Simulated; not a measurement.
# CoRu3: a trial structure relaxed, part 2 of 2

Where does CoRu3 go from the start given, A15 type (Pm-3n, No. 223)?

DFT PBE, scalar-relativistic, plane waves, PAW. Earlier steps stand in the parts before.

**4. The relaxation**

Contents of input.yaml:

```yaml
crystal:
  lattice:
    - [4.7381857888, 0.0, 0.0]
    - [0.0, 4.7381857888, 0.0]
    - [0.0, 0.0, 4.7381857888]
  atoms:
    - { symbol: Co, position: [0.0, 0.0, 0.0], spin: 0.74 }
    - { symbol: Co, position: [0.5, 0.5, 0.5], spin: 0.74 }
    - { symbol: Ru, position: [0.0, 0.5, 0.25] }
    - { symbol: Ru, position: [0.0, 0.5, 0.75] }
    - { symbol: Ru, position: [0.25, 0.0, 0.5] }
    - { symbol: Ru, position: [0.75, 0.0, 0.5] }
    - { symbol: Ru, position: [0.5, 0.75, 0.0] }
    - { symbol: Ru, position: [0.5, 0.25, 0.0] }
basis:
  ecutwfc: 420
kpoints:
  mp_grid: { grid: [8, 8, 8] }
hamiltonian:
  xc: pbe
scf:
  occupations: { method: gaussian, width: 0.1 }
output:
  forces: true
  stress: true
  eigenvalues: true
  populations: true
magnetization:
  spin_polarized: true
relax:
  adjacent_minimum: "off"
  f_tol: 0.01
  max_steps: 80
  cell: { stress_tol: 0.05 }
```

Launch:

```sh
$ dft run input.yaml --threads 1 --pin off --max-ram 2560MiB --backend cpu --events-out ev --progress --plain --runs-dir out
```

Log:

```text
Warning: RAYON_NUM_THREADS=1 ignored (pool sized by the plan → 1); use --threads N
Engine: dft, aarch64-unknown-linux-gnu
Pseudopotentials: kind: paw
Pseudopotential: Co, paw, valence charge 17, recommended cutoff 420 eV (normal), Co.paw
Pseudopotential: Ru, paw, valence charge 16, recommended cutoff 420 eV (normal), Ru.paw
Functional definition: PBE
  parameter kappa = 0.804
  parameter beta = 0.06672455060314922
  exchange = pbe_x(kappa = kappa, mu = beta*pi^2/3)
  correlation = pbe_c(beta = beta)
Crystal: 8 atoms, lattice volume = 106.374 Å³
Basis set: ecut = 420 eV, 2103 PW (Γ), exchange–correlation on 64×64×64 points (8 copies of the dense FFT grid, shifted against one another)
Bands: 79, of which v1, the nominal top of the filled ones, is band 65 counted from 1 (64 counted from 0)
Symmetry: 48 space group operations
Space group: Pm-3n (ITA 223), of the structure as read, at distance tolerance 4.7e-5 Å
Magnetic group: BNS 223.104 (UNI 1606), of the structure as read, at distance tolerance 4.7e-5 Å
k-points: 35 of 512
Non-local potential: Co, projectors of the file, l = 0: 3, l = 1: 2, l = 2: 3, l = 3: 1
Non-local potential: Ru, projectors of the file, l = 0: 3, l = 1: 2, l = 2: 2, l = 3: 1
PAW form: soft (Blöchl's): semilocal exchange-correlation on the pseudo side does not see the compensation charge
PAW one-centre angular grid: Co, 590 points (default); XC on 64 Gauss nodes
PAW one-centre angular grid: Ru, 590 points (default); XC on 64 Gauss nodes
Initial density: superposition of atomic densities (chi_scale 0.1, normalization cell)
Starting moments: Σ|m| = 1.48 μB on 2 of 8 sites
Initial wavefunctions: pseudopotential atomic-orbital guess
Functional: x = pbe(κ = 0.804, μ = 0.2195149727645171), c = pbe(β = 0.06672455060314922)
SCF iter   1: F=—  HF=-45522.603041 eV  |F-HF|=—  |Δ(HF+E_count)|=         —  Δρ=6.25e-2 (↑6.25e-2 ↓6.16e-2)  dr2=1.97e1  dr2_m=1.57e-2  M=1.254 μB ∫|m|=1.576 μB  β_m=0.30  ethr=3.10e-3  ⟨swp⟩=5.0  Hψ=16493  notcnv=0
Mixer restart at iter 1: flushing history
preconditioner: auto → Kerker (q_TF=auto, 2.821 Å⁻¹)  [metal: Δε(μ)=0.001 eV  Ē_g=5.147 eV  σ=0.100 eV  W_gap=0.01  n_scr=32 (ndim 8)  ℏωp=29.2 eV  f_vac=0.000  D(μ)=10.92/eV (n_scr^D=146)]
spin=Collinear: Kerker preconditioning applied to the charge; magnetization (m = ρ↑ − ρ↓) channel mixes plain (no charge-response kernel on spin).
SCF iter   2: F=—  HF=-45521.732670 eV  |F-HF|=—  |Δ(HF+E_count)|=   8.70e-1  Δρ=4.07e-2 (↑4.07e-2 ↓4.01e-2)  dr2=8.62e0  dr2_m=6.91e-3  M=1.209 μB ∫|m|=1.584 μB  β_m=0.56  ethr=3.10e-3  ⟨swp⟩=2.3  Hψ=9257  notcnv=0  defer=243
SCF iter   3: F=—  HF=-45521.298518 eV  |F-HF|=—  |Δ(HF+E_count)|=   4.34e-1  Δρ=1.00e-2 (↑9.26e-3 ↓1.00e-2)  dr2=4.43e-1  dr2_m=6.62e-4  M=1.137 μB ∫|m|=1.578 μB  β_m=0.75  ethr=3.10e-3  ⟨swp⟩=2.2  Hψ=9774  notcnv=0  defer=248
SCF iter   4: F=—  HF=-45521.301568 eV  |F-HF|=—  |Δ(HF+E_count)|=   3.05e-3  Δρ=1.31e-2 (↑1.31e-2 ↓1.09e-2)  dr2=2.66e-1  dr2_m=1.62e-3  M=1.084 μB ∫|m|=1.569 μB  β_m=0.66  ethr=3.41e-4  ⟨swp⟩=2.2  Hψ=8802  notcnv=0  defer=250
SCF iter   5: F=—  HF=-45521.295142 eV  |F-HF|=—  |Δ(HF+E_count)|=         —  Δρ=1.15e-2 (↑1.15e-2 ↓3.73e-3)  dr2=1.22e-1  dr2_m=1.67e-2  M=0.982 μB ∫|m|=1.454 μB  β_m=0.66  ethr=2.05e-4  ⟨swp⟩=2.0  Hψ=6965  notcnv=0  defer=250
Mixer restart at iter 5: flushing history
SCF iter   6: F=—  HF=-45521.320000 eV  |F-HF|=—  |Δ(HF+E_count)|=   2.49e-2  Δρ=6.70e-3 (↑5.70e-3 ↓6.70e-3)  dr2=9.83e-2  dr2_m=2.83e-4  M=1.009 μB ∫|m|=1.469 μB  β_m=0.53  ethr=9.41e-5  ⟨swp⟩=2.0  Hψ=10808  notcnv=0  defer=250
SCF iter   7: F=—  HF=-45521.299789 eV  |F-HF|=—  |Δ(HF+E_count)|=   2.02e-2  Δρ=1.71e-3 (↑1.58e-3 ↓1.71e-3)  dr2=3.90e-4  dr2_m=2.46e-3  M=0.968 μB ∫|m|=1.433 μB  β_m=0.77  ethr=7.56e-5  ⟨swp⟩=2.0  Hψ=8128  notcnv=0  defer=248
SCF iter   8: F=—  HF=-45521.299554 eV  |F-HF|=—  |Δ(HF+E_count)|=   2.35e-4  Δρ=1.97e-3 (↑6.76e-4 ↓1.97e-3)  dr2=1.96e-3  dr2_m=1.61e-3  M=0.919 μB ∫|m|=1.378 μB  β_m=0.88  ethr=3.00e-7  ⟨swp⟩=2.4  Hψ=10430  notcnv=0  defer=248
SCF iter   9: F=—  HF=-45521.300135 eV  |F-HF|=—  |Δ(HF+E_count)|=   5.81e-4  Δρ=2.66e-3 (↑8.14e-4 ↓2.66e-3)  dr2=9.75e-3  dr2_m=8.53e-4  M=0.858 μB ∫|m|=1.299 μB  β_m=0.13  ethr=3.00e-7  ⟨swp⟩=2.0  Hψ=10127  notcnv=0  defer=248  recentre
SCF iter  10: F=—  HF=-45521.299429 eV  |F-HF|=—  |Δ(HF+E_count)|=   7.06e-4  Δρ=9.22e-4 (↑5.43e-4 ↓9.22e-4)  dr2=1.08e-4  dr2_m=4.73e-4  M=0.905 μB ∫|m|=1.360 μB  β_m=0.61  ethr=3.00e-7  ⟨swp⟩=2.0  Hψ=10185  notcnv=0  defer=248
SCF iter  11: F=—  HF=-45521.299708 eV  |F-HF|=—  |Δ(HF+E_count)|=   2.78e-4  Δρ=8.83e-4 (↑8.83e-4 ↓8.81e-4)  dr2=1.53e-5  dr2_m=7.55e-4  M=0.822 μB ∫|m|=1.253 μB  β_m=0.38  ethr=8.28e-8  ⟨swp⟩=2.0  Hψ=10185  notcnv=0  defer=248
SCF iter  12: F=-45521.299331 eV  HF=-45521.299428 eV  |F-HF|=9.64e-5  |Δ(HF+E_count)|=   2.80e-4  Δρ=7.93e-4 (↑7.93e-4 ↓5.37e-4)  dr2=9.62e-5  dr2_m=4.28e-4  M=0.716 μB ∫|m|=1.109 μB  β_m=0.90  ethr=1.18e-8  ⟨swp⟩=3.0  Hψ=12494  notcnv=0  defer=248
SCF iter  13: F=-45521.299596 eV  HF=-45521.299624 eV  |F-HF|=2.76e-5  |Δ(HF+E_count)|=   1.96e-4  Δρ=4.94e-4 (↑4.94e-4 ↓4.06e-4)  dr2=1.64e-5  dr2_m=1.97e-4  M=0.562 μB ∫|m|=0.881 μB  β_m=0.95  ethr=1.18e-8  ⟨swp⟩=3.0  Hψ=12543  notcnv=0  defer=248
SCF iter  14: F=-45521.299835 eV  HF=-45521.299834 eV  |F-HF|=8.60e-7  |Δ(HF+E_count)|=   2.10e-4  Δρ=1.83e-4 (↑1.83e-4 ↓1.82e-4)  dr2=2.08e-5  dr2_m=2.09e-5  M=0.262 μB ∫|m|=0.427 μB  β_m=0.98  ethr=1.18e-8  ⟨swp⟩=3.7  Hψ=15241  notcnv=0  defer=247
SCF iter  15: F=-45521.299868 eV  HF=-45521.299885 eV  |F-HF|=1.66e-5  |Δ(HF+E_count)|=   5.04e-5  Δρ=1.56e-4 (↑1.56e-4 ↓1.14e-4)  dr2=5.53e-5  dr2_m=4.43e-6  M=0.100 μB ∫|m|=0.168 μB  β_m=0.99  ethr=1.18e-8  ⟨swp⟩=3.0  Hψ=12975  notcnv=0  defer=245
SCF iter  16: F=-45521.299888 eV  HF=-45521.299906 eV  |F-HF|=1.83e-5  |Δ(HF+E_count)|=   2.14e-5  Δρ=1.20e-4 (↑7.44e-5 ↓1.20e-4)  dr2=2.80e-5  dr2_m=8.31e-7  M=-0.071 μB ∫|m|=0.111 μB  β_m=0.99  ethr=1.18e-8  ⟨swp⟩=3.0  Hψ=12753  notcnv=0  defer=241
SCF iter  17: F=-45521.299907 eV  HF=-45521.299908 eV  |F-HF|=1.28e-6  |Δ(HF+E_count)|=   2.33e-6  Δρ=5.30e-5 (↑5.30e-5 ↓1.44e-5)  dr2=1.54e-6  dr2_m=1.00e-6  M=-0.065 μB ∫|m|=0.102 μB  β_m=0.91  ethr=1.18e-8  ⟨swp⟩=2.0  Hψ=8340  notcnv=0  defer=241
SCF iter  18: F=-45521.299911 eV  HF=-45521.299911 eV  |F-HF|=1.70e-7  |Δ(HF+E_count)|=   2.88e-6  Δρ=3.26e-5 (↑2.31e-5 ↓3.26e-5)  dr2=3.75e-7  dr2_m=3.95e-7  M=-0.033 μB ∫|m|=0.051 μB  β_m=0.96  ethr=1.19e-9  ⟨swp⟩=3.0  Hψ=12503  notcnv=0  defer=241
SCF iter  19: F=-45521.299912 eV  HF=-45521.299912 eV  |F-HF|=6.38e-8  |Δ(HF+E_count)|=   4.20e-7  Δρ=2.48e-5 (↑2.21e-5 ↓2.48e-5)  dr2=3.88e-7  dr2_m=1.61e-7  M=-0.023 μB ∫|m|=0.036 μB  β_m=0.98  ethr=2.88e-10  ⟨swp⟩=3.0  Hψ=11338  notcnv=0  defer=241
SCF iter  20: F=-45521.299912 eV  HF=-45521.299912 eV  |F-HF|=1.58e-8  |Δ(HF+E_count)|=   2.24e-7  Δρ=1.62e-5 (↑1.62e-5 ↓1.39e-5)  dr2=1.60e-7  dr2_m=1.03e-7  M=-0.017 μB ∫|m|=0.026 μB  β_m=0.99  ethr=2.88e-10  ⟨swp⟩=2.1  Hψ=10203  notcnv=0  defer=241
SCF iter  21: F=-45521.299912 eV  HF=-45521.299912 eV  |F-HF|=1.78e-8  |Δ(HF+E_count)|=   2.83e-7  Δρ=3.75e-6 (↑3.13e-6 ↓3.75e-6)  dr2=3.84e-8  dr2_m=1.12e-9  M=-0.001 μB ∫|m|=0.002 μB  β_m=0.99  ethr=1.23e-10  ⟨swp⟩=3.0  Hψ=12542  notcnv=0  defer=241
SCF iter  22: F=-45521.299912 eV  HF=-45521.299912 eV  |F-HF|=2.01e-9  |Δ(HF+E_count)|=   5.19e-9  Δρ=1.49e-6 (↑1.49e-6 ↓6.22e-7)  dr2=2.38e-9  dr2_m=6.51e-10  M=-0.002 μB ∫|m|=0.002 μB  β_m=1.00  ethr=2.95e-11  ⟨swp⟩=2.1  Hψ=8393  notcnv=0  defer=241
SCF iter  23: F=-45521.299912 eV  HF=-45521.299912 eV  |F-HF|=1.50e-8  |Δ(HF+E_count)|=   2.71e-9  Δρ=2.16e-6 (↑2.16e-6 ↓1.93e-6)  dr2=1.69e-8  dr2_m=2.38e-11  M=0.000 μB ∫|m|=0.001 μB  ethr=1.83e-12  ⟨swp⟩=7.2  Hψ=21630  notcnv=0
at 1 of the mixer's solves, the last at iteration 11, it left a direction of its history that read negative out of its fit and stepped the other way along it
SCF 1 converged in 23 iterations: F = -45521.299912 eV  dr2 = 1.69e-8
relax step   1: F+E_penalty+E_count = -45521.29991215 eV  Δ(F+E_penalty+E_count) = +0.000e0 eV  max|allowed force component| = 1.330e-17 eV/Å  Δτ_max = 0.0000 Å  P = +0.849 GPa  Ω = 106.374 Å³  (23 SCF iters, dr2 threshold 1.00e-7 eV, accepted)
[... 18 lines left out ...]
relax step   2: F+E_penalty+E_count = -45521.30015938 eV  Δ(F+E_penalty+E_count) = -2.472e-4 eV  max|allowed force component| = 3.534e-17 eV/Å  Δτ_max = 0.0000 Å  P = -0.500 GPa  Ω = 106.895 Å³  energy of the carried Pulay correction = -3.087e-4 eV  (9 SCF iters, dr2 threshold 8.00e-7 eV, accepted)
[... 13 lines left out ...]
relax step   3: F+E_penalty+E_count = -45521.30057815 eV  Δ(F+E_penalty+E_count) = -4.188e-4 eV  max|allowed force component| = 2.559e-17 eV/Å  Δτ_max = 0.0000 Å  P = -0.003 GPa  Ω = 106.701 Å³  energy of the carried Pulay correction = -1.941e-4 eV  (7 SCF iters, dr2 threshold 6.24e-7 eV, accepted)
[... 17 lines left out ...]
relax step   4: F+E_penalty+E_count = -45521.30077435 eV  Δ(F+E_penalty+E_count) = -1.962e-4 eV  max|allowed force component| = 3.347e-17 eV/Å  Δτ_max = 0.0000 Å  P = -0.004 GPa  Ω = 106.701 Å³  stress off target by 3.70e-3 GPa  SCF on the basis re-selected at this cell (its energy is not comparable with the rows above)  (12 SCF iters)
basis re-selected at this cell: Δ(F+E_penalty+E_count) = -1.962e-4 eV, ΔP = -0.001 GPa vs the last step (what re-selecting the basis moved, of the pressure what is left beyond the Pulay correction that the steps carried, after the strain that the cell walked since its last selection, with what the two solves' SCF thresholds leave and, on support functions, any second-order correction that the steps lacked; it is no measure of the basis error at this ecutwfc). This SCF's stress stands 3.70e-3 GPa from its target on what of the cell is left free (relax.cell.stress_tol is 5.00e-2 GPa) and its largest allowed force component is 3.35e-17 eV/Å (relax.f_tol is 1.00e-2 eV/Å): within both
SCF converged after 12 iterations
Magnetization: -0.0037 μB (64.9982 up, 65.0018 down)
Absolute magnetization: 0.0057 μB (∫|ρ↑−ρ↓|, with the PAW one-centre terms)
Spin contamination: 0.0000 ħ² per cell (⟨S²⟩ above its minimum at these occupations)
Per-site moments (μB) at R_I (Å): [(-0.0022822999372192265, 1.0937179921640021), (-0.0022822999372194685, 1.0937179921640023), (9.416946377628182e-5, 0.9782511114773162), (9.416946377633683e-5, 0.9782511114773162), (9.416946377611511e-5, 0.9782511114773162), (9.416946377619831e-5, 0.9782511114773162), (9.416946377608591e-5, 0.9782511114773162), (9.416946377598081e-5, 0.9782511114773162)]
Free energy (F): -45521.300774 eV
Harris-Foulkes:  -45521.300774 eV  (|F-HF|=1.46e-11)
Internal energy: -45521.249923 eV  (E = F + TS)
E sigma→0 (E₀):  -45521.275349 eV
Entropy (-TS):   -0.050852 eV (-6.356 meV/atom)
Fermi energy:    21.756991 eV
--- Per-component energies (eV) ---
  E_band       = -874.785173
  E_kinetic    = 3991.446310
  E_local      = -13796.577170  (includes V_loc(G=0)·N_el)
  E_nonlocal   = 2972.302106
  E_hartree    = 5055.333672
  E_xc         = -1458.964831
  E_vxc        = -1842.553888  (∫ρ·V_xc dr)
  E_paw        = -23796.370240  (= ΣΔE_a)
  E_vpaw       = -2310.068788  (= ΣTr[D̂ρ^β])
  E_aug_tail   = -0.000988  (compensation charges beyond the density's cutoff)
  E_ewald      = -18488.418780
  E_smearing   = -0.050852  (= −TS)
  E_closure    = 0.000000  (closes the sum)
  Σ components = -45521.300774   (vs F -45521.300774, Δ=0.00e0)
--- Forces (eV/Å), atoms counted from 1 ---
  atom   1  Co    -0.00000000    -0.00000000    -0.00000000
  atom   2  Co     0.00000000    -0.00000000     0.00000000
  atom   3  Ru     0.00000000     0.00000000     0.00000000
  atom   4  Ru    -0.00000000    -0.00000000    -0.00000000
  atom   5  Ru    -0.00000000     0.00000000    -0.00000000
  atom   6  Ru     0.00000000    -0.00000000     0.00000000
  atom   7  Ru    -0.00000000     0.00000000     0.00000000
  atom   8  Ru     0.00000000    -0.00000000    -0.00000000
  max |Σ_I F_I| component: 1.91e-17 eV/Å
--- Stress (GPa, compression-positive) ---
       -0.003699       0.000000      -0.000000
        0.000000      -0.003699      -0.000000
       -0.000000      -0.000000      -0.003699
  P = ⅓ Tr σ = -0.0037 GPa (-0.037 kbar)
--- Band table (eV; the first three rows and the last of 70) ---
  k-point 0 ↑: bands = ["-73.1161", "-73.1161", "-51.4942", "-51.4303", "-51.4303", "-51.2072", "-51.2072", "-51.2072", "-36.4058", "-36.4058", "-36.4058", "-36.4055", "-36.4055", "-36.4055", "-22.4569", "-22.4569", "-22.3264", "-21.4655", "-21.4655", "-21.4655", "-21.1522", "-21.1522", "-21.1522", "-21.1486", "-21.1486", "-21.1486", "-21.0601", "-21.0601", "-21.0601", "-20.7541", "-20.7541", "-20.7541", "13.5960", "15.8091", "15.8091", "16.1724", "16.1724", "16.1724", "16.3791", "16.5373", "17.4072", "17.4072", "17.4072", "17.9942", "18.1479", "18.1479", "18.1479", "18.6971", "18.6971", "19.6292", "19.6292", "19.6292", "19.6387", "19.6387", "20.1702", "20.1702", "20.1702", "20.9507", "20.9507", "20.9507", "21.1622", "21.1622", "21.2883", "21.2883", "21.2883", "22.1916", "22.1916", "22.7214", "22.7214", "22.7214", "22.9641", "22.9641", "22.9641", "25.7491", "25.7491", "25.7491", "26.2571", "26.2571", "27.6051"]
[... 3 lines left out ...]
--- Relaxed structure (3 steps of the walk, 3 accepted, 1 SCFs on fresh bases) ---
  F+E_penalty+E_count = -45521.30077435 eV   max|allowed force component| = 3.347e-17 eV/Å   (the final SCF, on the basis selected at the relaxed cell)
  cell:  # Å, volume = 106.7012 Å³
    - [4.743035692011231, -1.2037062152420224e-34, -6.419766481290787e-35]
    - [-5.617295671129437e-35, 4.743035692011231, -8.024708101613482e-36]
    - [-8.024708101613482e-35, -8.024708101613482e-36, 4.743035692011231]
  atoms:
    - { symbol: Co, position: [1.8947425425784697e-35, 2.1170307738306905e-37, 1.4819215416814849e-36] }
    - { symbol: Co, position: [0.5, 0.5, 0.5] }
    - { symbol: Ru, position: [-1.3231442336441829e-35, 0.5, 0.25] }
    - { symbol: Ru, position: [-7.30375616971589e-36, 0.5, 0.7500000000000001] }
    - { symbol: Ru, position: [0.25, 2.117030773830692e-36, 0.5] }
    - { symbol: Ru, position: [0.7500000000000001, 1.8206464654943954e-35, 0.5] }
    - { symbol: Ru, position: [0.5, 0.7500000000000001, -4.234061547661373e-37] }
    - { symbol: Ru, position: [0.5, 0.25, 1.3363823550460978e-51] }
--- Löwdin populations: 8 sites ---
  site symbol       q [e]    m [muB]
     0     Co     16.5956    -0.0023
     1     Co     16.5956    -0.0023
     2     Ru     15.9830     0.0001
     3     Ru     15.9830     0.0001
     4     Ru     15.9830     0.0001
     5     Ru     15.9830     0.0001
     6     Ru     15.9830     0.0001
     7     Ru     15.9830     0.0001
  spilling = 0.007005 (of n_electrons = 130.000000)
```

Run time: 7.3 min. Hardware: 1 thread of Arm Neoverse N1, shared host; peak memory 0.7 GiB.

Relaxation path:

```
step  energy from step 1 (eV/cell)  largest force component (eV/Å)  pressure (GPa)  volume (Å³)
   1                        0.0000                          0.0000            0.85       106.37
   2                       -0.0002                          0.0000           -0.50       106.89
   3                       -0.0007                          0.0000            0.00       106.70
   4                       -0.0009                          0.0000            0.00       106.70
```

Step 1 is the start. Step 4 repeats the geometry before it on a plane-wave basis chosen anew for that cell, so its energy need not be comparable with the rows above.

|  | before | after | change |
| --- | --- | --- | --- |
| a (Å) | 4.738 | 4.743 | +0.1 % |
| b (Å) | 4.738 | 4.743 | +0.1 % |
| c (Å) | 4.738 | 4.743 | +0.1 % |
| volume (Å³/atom) | 13.30 | 13.34 | +0.3 % |
| shortest distance (Å) | 2.369 | 2.372 | +0.1 % |
| space group (0.01 Å) | Pm-3n | Pm-3n | same |

The run keeps the 48 symmetry operations of the start, so it could not have lowered the symmetry.

By site:

| atom | Löwdin electrons |
| --- | --- |
| Co1 | 16.60 |
| Co2 | 16.60 |
| Ru3 | 15.98 |
| Ru4 | 15.98 |
| Ru5 | 15.98 |
| Ru6 | 15.98 |
| Ru7 | 15.98 |
| Ru8 | 15.98 |

The Löwdin counts miss 0.91 of the 130 electrons, which the atomic orbitals do not span, so they are no charges.

**5. Results**

This closing draws on all 2 parts. Changes of volume or cell count from the first structure of part 1.

Formation energies count from the elements, computed with the same settings in runs not shown here.

```
                          quantity                                                                      value
                              cell  a = 4.743 Å, b = 4.743 Å, c = 4.743 Å, α = 90.00°, β = 90.00°, γ = 90.00°
                       space group                                                            Pm-3n (No. 223)
                            volume                                                              13.34 Å³/atom
                   gap on the mesh                                                               none (metal)
formation energy from the elements                                                             +0.396 eV/atom
```

What this shows: The space group stayed Pm-3n, and from the first guess the volume went from 12.68 to 13.34 Å³/atom. The formation energy of +0.40 eV/atom is positive, so the elements lie lower than this structure; another structure of the compound can lie lower.
